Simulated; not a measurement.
# BaPb2: the cost of one run

Program: an electronic-structure code. Level of theory: DFT PBE, scalar-relativistic, plane waves, PAW. These are calculated values, not measurements.

## Step 1: The system as given

Symmetry: R-3m, No. 166, trigonal system. The conventional cell has a = 4.013 Å, b = 4.013 Å, c = 15.786 Å, α = 90.00°, β = 90.00°, γ = 120.00°. Around Ca (site symmetry -3m) lie 8 Ge at 3.11 to 3.19 Å. Ge (site symmetry 3m) is surrounded by 3 Ge at 2.57 Å.

Structure file:

```
Ca Ge
1.0
     2.00631    1.15834    5.26184
    -2.00631    1.15834    5.26184
     0.00000   -2.31669    5.26184
Ca Ge
1 2
Direct
  0.00000 0.00000 0.00000
  0.79782 0.79782 0.79782
  0.20218 0.20218 0.20218
```

It goes back to an entry of the Materials Project, which need not be the stable form.

It is the result of an earlier relaxation at this level (volume 24.46 Å³/atom; gap on the mesh: none (metal)).

## Step 2: The substitution Ca → Ba, Ge → Pb

The start of BaPb2: fractional positions of relaxed CaGe2, cell scaled by 1.146, a guess from tabulated radii.

## Step 3: A first look at the start (BaPb2)

Input file input.yaml:

```yaml
crystal:
  lattice:
    - [2.2986417958, 1.3271214596, 6.0285206778]
    - [-2.2986417958, 1.3271214596, 6.0285206778]
    - [0.0, -2.6542429191, 6.0285206778]
  atoms:
    - { symbol: Ba, position: [0.0, 0.0, 0.0] }
    - { symbol: Pb, position: [0.7978240744, 0.7978240744, 0.7978240744] }
    - { symbol: Pb, position: [0.2021759256, 0.2021759256, 0.2021759256] }
basis:
  ecutwfc: 420
kpoints:
  mp_grid: { grid: [6, 6, 6] }
hamiltonian:
  xc: pbe
scf:
  occupations: { method: gaussian, width: 0.1 }
output:
  forces: true
  stress: true
  eigenvalues: true
```

Command:

```bash
dft run input.yaml --threads 1 --pin off --max-ram 1331MiB --backend cpu --events-out ev --progress --plain --runs-dir out
```

**Question.** How long does this run take on 1 thread of an x86-64 CPU, shared host, and how much memory does it need?

About 2.6 s, with a peak of 0.45 GiB.
